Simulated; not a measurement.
# Zn (Pm-3m): a series of runs, part 2 of 2

### Step 4. Relaxation of cell and atoms, LDA, target pressure 20 GPa, at which the enthalpy is minimised

input.yaml reads:

```yaml
crystal:
  lattice:
    - [3.77113, 0.0, 0.0]
    - [0.0, 3.77113, 0.0]
    - [0.0, 0.0, 3.77113]
  atoms:
    - { symbol: Zn, position: [0.0, 0.5, 0.5] }
    - { symbol: Zn, position: [0.5, 0.0, 0.5] }
    - { symbol: Zn, position: [0.5, 0.5, 0.0] }
hamiltonian:
  xc: lda
  pseudopotentials: { kind: paw }
kpoints:
  mp_grid: { grid: [7, 7, 7] }
scf:
  occupations: { method: fermi_dirac, width: 0.05 }
output:
  forces: true
  stress: true
  eigenvalues: true
relax:
  f_tol: 0.01
  max_steps: 40
  cell: { stress_tol: 0.05, p_target: 20.0 }
```

Potentials or basis: built-in PAW.

Command:

```bash
$ dft run input.yaml --threads 2 --pin off --max-ram 5632MiB --backend cpu --events-out ev --progress --plain --runs-dir out
```

Log:

```text
Warning: RAYON_NUM_THREADS=2 ignored (pool sized by the plan → 2); use --threads N
Engine: dft, x86_64-unknown-linux-gnu
Pseudopotentials: kind: paw
Pseudopotential: Zn, paw, valence charge 12, recommended cutoff 420 eV (normal), Zn.paw
Functional definition: SPW92
  exchange = slater_x
  correlation = pw_c
Crystal: 3 atoms, lattice volume = 53.631 Å³
Basis set: ecut = 420 eV, 1021 PW (Γ)
Bands: 22, of which v1, the nominal top of the filled ones, is band 18 counted from 1 (17 counted from 0)
Symmetry: 48 space group operations
Space group: Pm-3m (ITA 221), of the structure as read, at distance tolerance 3.8e-5 Å
k-points: 20 of 343
Non-local potential: Zn, projectors of the file, l = 0: 2, l = 1: 2, l = 2: 3, l = 3: 1
PAW form: soft (Blöchl's): semilocal exchange-correlation on the pseudo side does not see the compensation charge
PAW frozen core: Zn, regenerated for the run's functional, and the local potential with it (the file was generated under x = pbe(κ = 0.804, μ = 0.2195149727645171), c = pbe(β = 0.06672455060314922))
PAW one-centre angular grid: Zn, 590 points (default); XC on 64 Gauss nodes
Initial density: superposition of atomic densities (neutral atoms: chi_scale 0, normalization atom), corrected by the library's trained network
Initial wavefunctions: pseudopotential atomic-orbital guess
Functional: x = slater, c = lda
SCF iter   1: F=—  HF=-9738.054311 eV  |F-HF|=—  |Δ(HF+E_count)|=         —  Δρ=4.12e-3  dr2=3.72e-3  ethr=1.77e-3  ⟨swp⟩=5.8  Hψ=1890  notcnv=0
preconditioner: auto → LDOS  [metal: Δε(μ)=0.093 eV  Ē_g=10.454 eV  σ=0.050 eV  W_gap=0.43  n_scr=18 (ndim 8)  ℏωp=30.4 eV  f_vac=0.022  D(μ)=1.08/eV (n_scr^D=6)  β→1.0]
SCF iter   2: F=—  HF=-9738.058267 eV  |F-HF|=—  |Δ(HF+E_count)|=   3.96e-3  Δρ=4.82e-3  dr2=6.81e-3  ethr=1.03e-5  ⟨swp⟩=2.0  Hψ=1038  notcnv=0  defer=2
SCF iter   3: F=—  HF=-9738.054504 eV  |F-HF|=—  |Δ(HF+E_count)|=   3.76e-3  Δρ=1.85e-3  dr2=9.53e-4  ethr=1.03e-5  ⟨swp⟩=2.0  Hψ=876  notcnv=0  defer=2
SCF iter   4: F=—  HF=-9738.054114 eV  |F-HF|=—  |Δ(HF+E_count)|=   3.90e-4  Δρ=3.32e-4  dr2=3.04e-5  ethr=2.65e-6  ⟨swp⟩=2.0  Hψ=748  notcnv=0  defer=2
SCF iter   5: F=—  HF=-9738.054099 eV  |F-HF|=—  |Δ(HF+E_count)|=   1.44e-5  Δρ=2.72e-5  dr2=2.04e-7  ethr=8.45e-8  ⟨swp⟩=2.0  Hψ=753  notcnv=0  defer=2
SCF iter   6: F=-9738.054099 eV  HF=-9738.054099 eV  |F-HF|=1.21e-9  |Δ(HF+E_count)|=   6.33e-8  Δρ=2.10e-6  dr2=1.13e-9  ethr=2.78e-10  ⟨swp⟩=6.0  Hψ=2161  notcnv=0
SCF 1 converged in 6 iterations: F = -9738.054099 eV  dr2 = 1.13e-9
[... 62 lines left out ...]
SCF converged after 7 iterations
Free energy (F): -9737.839715 eV
Harris-Foulkes:  -9737.839715 eV  (|F-HF|=1.82e-12)
Internal energy: -9737.834299 eV  (E = F + TS)
E sigma→0 (E₀):  -9737.837007 eV
Entropy (-TS):   -0.005416 eV (-1.805 meV/atom)
Fermi energy:    12.505054 eV
--- Per-component energies (eV) ---
  E_band       = 178.753381
  E_kinetic    = 402.774847
  E_local      = -4615.506617  (includes V_loc(G=0)·N_el)
  E_nonlocal   = 1833.944581
  E_hartree    = 1946.176773
  E_xc         = -414.594073
  E_vxc        = -170.309531  (∫ρ·V_xc dr)
  E_paw        = -5251.339429  (= ΣΔE_a)
  E_vpaw       = -1164.502694  (= ΣTr[D̂ρ^β])
  E_aug_tail   = -0.000864  (compensation charges beyond the density's cutoff)
  E_ewald      = -3643.960942
  E_core_change = 4.671424  (= ΣΔE_core)
  E_smearing   = -0.005416  (= −TS)
  E_closure    = -0.000000  (closes the sum)
  Σ components = -9737.839715   (vs F -9737.839715, Δ=0.00e0)
--- Forces (eV/Å), atoms counted from 1 ---
  atom   1  Zn     0.00000000    -0.00000000    -0.00000000
  atom   2  Zn     0.00000000    -0.00000000     0.00000000
  atom   3  Zn     0.00000000     0.00000000     0.00000000
  max |Σ_I F_I| component: 1.58e-29 eV/Å
--- Stress (GPa, compression-positive) ---
       19.997330       0.000000      -0.000000
        0.000000      19.997330      -0.000000
       -0.000000      -0.000000      19.997330
  P = ⅓ Tr σ = 19.9973 GPa (199.973 kbar)
--- Band table (eV; the first three rows and the last of 20) ---
  k-point 0: bands = ["0.6853", "2.9934", "3.2407", "3.2407", "3.2407", "3.6078", "3.6078", "4.8108", "4.8108", "4.8108", "5.1073", "5.1073", "5.4880", "5.5755", "5.5755", "5.5755", "13.0414", "13.0414", "13.0414", "17.3121", "17.3121", "19.1361"]
  k-point 1: bands = ["0.9277", "3.1011", "3.2659", "3.3122", "3.3122", "3.6285", "3.7006", "4.7844", "4.7889", "4.7889", "5.0353", "5.1087", "5.4036", "5.4036", "5.4282", "5.5756", "11.1935", "13.4479", "13.4479", "17.4668", "18.4087", "20.4837"]
  k-point 2: bands = ["1.5787", "3.3260", "3.3709", "3.5233", "3.5233", "3.7483", "3.9438", "4.6868", "4.6868", "4.7216", "4.8561", "5.0432", "5.0432", "5.1033", "5.2685", "5.5758", "8.5005", "14.5287", "14.5287", "17.9512", "19.0975", "21.5675"]
  k-point 19: bands = ["3.0205", "3.1299", "3.1299", "3.4906", "4.0822", "4.0822", "4.1556", "4.5823", "4.7475", "4.7475", "4.9980", "4.9980", "5.3406", "5.3406", "5.4681", "7.8748", "10.3018", "11.0498", "11.0498", "13.4027", "13.4027", "14.4186"]
--- Relaxed structure (5 steps of the walk, 5 accepted, 1 SCFs on fresh bases) ---
  F+E_penalty+E_count = -9737.83971500 eV   max|allowed force component| = 8.415e-30 eV/Å   (the final SCF, on the basis selected at the relaxed cell)
  cell:  # Å, volume = 39.8692 Å³
    - [3.416220354023027, -1.2839532962581584e-34, -2.5679065925163142e-33]
    - [3.8518598887744696e-34, 3.4162203540230265, 0.0]
    - [-1.0271626370065257e-33, 0.0, 3.4162203540230265]
  atoms:
    - { symbol: Zn, position: [1.3618764627664828e-33, 0.5000000000000001, 0.5000000000000001] }
    - { symbol: Zn, position: [0.5, -5.2205264406050825e-34, 0.5000000000000001] }
    - { symbol: Zn, position: [0.5, 0.5000000000000001, -9.079176418442231e-35] }
```

Wall time 3.1 s (2 threads of Intel Xeon 6975P-C (Granite Rapids), shared host); peak memory 0.35 GiB.

Results:

| Quantity | Value |
| --- | --- |
| Free energy | -9737.8397 eV |
| Relaxed volume | 13.29 Å³/atom |
| Relaxed cell | a = 3.416 Å, b = 3.416 Å, c = 3.416 Å, α = 90.00°, β = 90.00°, γ = 90.00° |
| Space group after relaxing (to 0.05 Å) | Pm-3m (No. 221) |
| Energy change on relaxing (the enthalpy is what falls) | +71.5 meV/atom |
| Ionic steps | 6 |
| Pressure after relaxing | 20.0 GPa |
| Band gap on the k mesh | none (metal or under the smearing width) |

The path:
```tsv
step	energy change (eV)	largest force (eV/Å)	volume (Å³)
1	0.0000	0.0000	53.63
2	-0.1642	0.0000	46.16
3	0.2691	0.0000	39.42
4	0.1965	0.0000	39.99
5	0.2109	0.0000	39.87
6	0.2144	0.0000	39.87
```

Final structure:
```
Zn
1.0
     3.41622    0.00000    0.00000
     0.00000    3.41622    0.00000
     0.00000    0.00000    3.41622
Zn
3
Direct
  0.00000 0.50000 0.50000
  0.50000 0.00000 0.50000
  0.50000 0.50000 0.00000
```

Caveat: the volume moved by over 15 %; the plane-wave basis is chosen anew once the cell has moved, so the energies of steps on either side of that aren't comparable; the PAW data sets come from PBE, with cores solved anew for the run's functional, which leaves a small shift of forces and pressure.

### Step 5. Relaxation of cell and atoms, LDA, target pressure 30 GPa, at which the enthalpy is minimised

input.yaml: that of step 4 with these lines changed.

```diff
@@ -23,2 +23,2 @@
   max_steps: 40
-  cell: { stress_tol: 0.05, p_target: 20.0 }
+  cell: { stress_tol: 0.05, p_target: 30.0 }
```

Command:

```bash
$ dft run input.yaml --threads 2 --pin off --max-ram 5632MiB --backend cpu --events-out ev --progress --plain --runs-dir out
```

Run time: 3.8 s. Hardware: 2 threads of Intel Xeon 6975P-C (Granite Rapids), shared host; peak memory 0.35 GiB.

The run converged. Its results:

| Item | Value |
| --- | --- |
| Free energy | -9737.5249 eV |
| Relaxed volume | 12.61 Å³/atom |
| Relaxed cell | a = 3.357 Å, b = 3.357 Å, c = 3.357 Å, α = 90.00°, β = 90.00°, γ = 90.00° |
| Space group after relaxing (to 0.05 Å) | Pm-3m (No. 221) |
| Energy change on relaxing (the enthalpy is what falls) | +176.4 meV/atom |
| Ionic steps | 6 |
| Pressure after relaxing | 30.0 GPa |
| Band gap on the k mesh | none (metal or under the smearing width) |

Step by step:
| step | energy change (eV) | largest force (eV/Å) | volume (Å³) |
| --- | --- | --- | --- |
| 1 | 0.0000 | 0.0000 | 53.63 |
| 2 | -0.1642 | 0.0000 | 46.16 |
| 3 | 0.2691 | 0.0000 | 39.42 |
| 4 | 0.6364 | 0.0000 | 37.27 |
| 5 | 0.5251 | 0.0000 | 37.83 |
| 6 | 0.5292 | 0.0000 | 37.83 |

Final structure:
```yaml
crystal:
  lattice:
    - [3.35705, 0.00000, 0.00000]
    - [0.00000, 3.35705, 0.00000]
    - [0.00000, 0.00000, 3.35705]
  atoms:
    - { symbol: Zn, position: [0.00000, 0.50000, 0.50000] }
    - { symbol: Zn, position: [0.50000, 0.00000, 0.50000] }
    - { symbol: Zn, position: [0.50000, 0.50000, 0.00000] }
```

Levels at points of the mesh, in eV from the Fermi level:
```
           k point  band 16  band 17  band 18  band 19  band 20  band 21
(0.00, 0.00, 0.00)    -7.01     0.48     0.48     0.48     5.14     5.14
```

Caveat: the volume moved by over 15 %; the plane-wave basis is chosen anew once the cell has moved, so the energies of steps on either side of that aren't comparable; the PAW data sets come from PBE, with cores solved anew for the run's functional, which leaves a small shift of forces and pressure.

### Step 6. Summary

| cell | target pressure (GPa) | gap on the mesh (eV) | pressure (GPa) |
| --- | --- | --- | --- |
| relaxed to 5 GPa | 5 | none | 5.0 |
| relaxed to 10 GPa | 10 | none | 10.0 |
| relaxed to 20 GPa | 20 | none | 20.0 |
| relaxed to 30 GPa | 30 | none | 30.0 |

Alike in all rows: task relaxation of cell and atoms; level LDA; potentials or basis built-in PAW; no spin polarisation; k mesh 7 × 7 × 7; cutoff (eV) 420; smearing fermi-dirac 0.05 eV.

Caveats: the volume moved by over 15 %; the plane-wave basis is chosen anew once the cell has moved, so the energies of steps on either side of that aren't comparable; the PAW data sets come from PBE, with cores solved anew for the run's functional, which leaves a small shift of forces and pressure.

Total energies depend on the potentials used, so only differences within one code and one set of settings carry meaning.
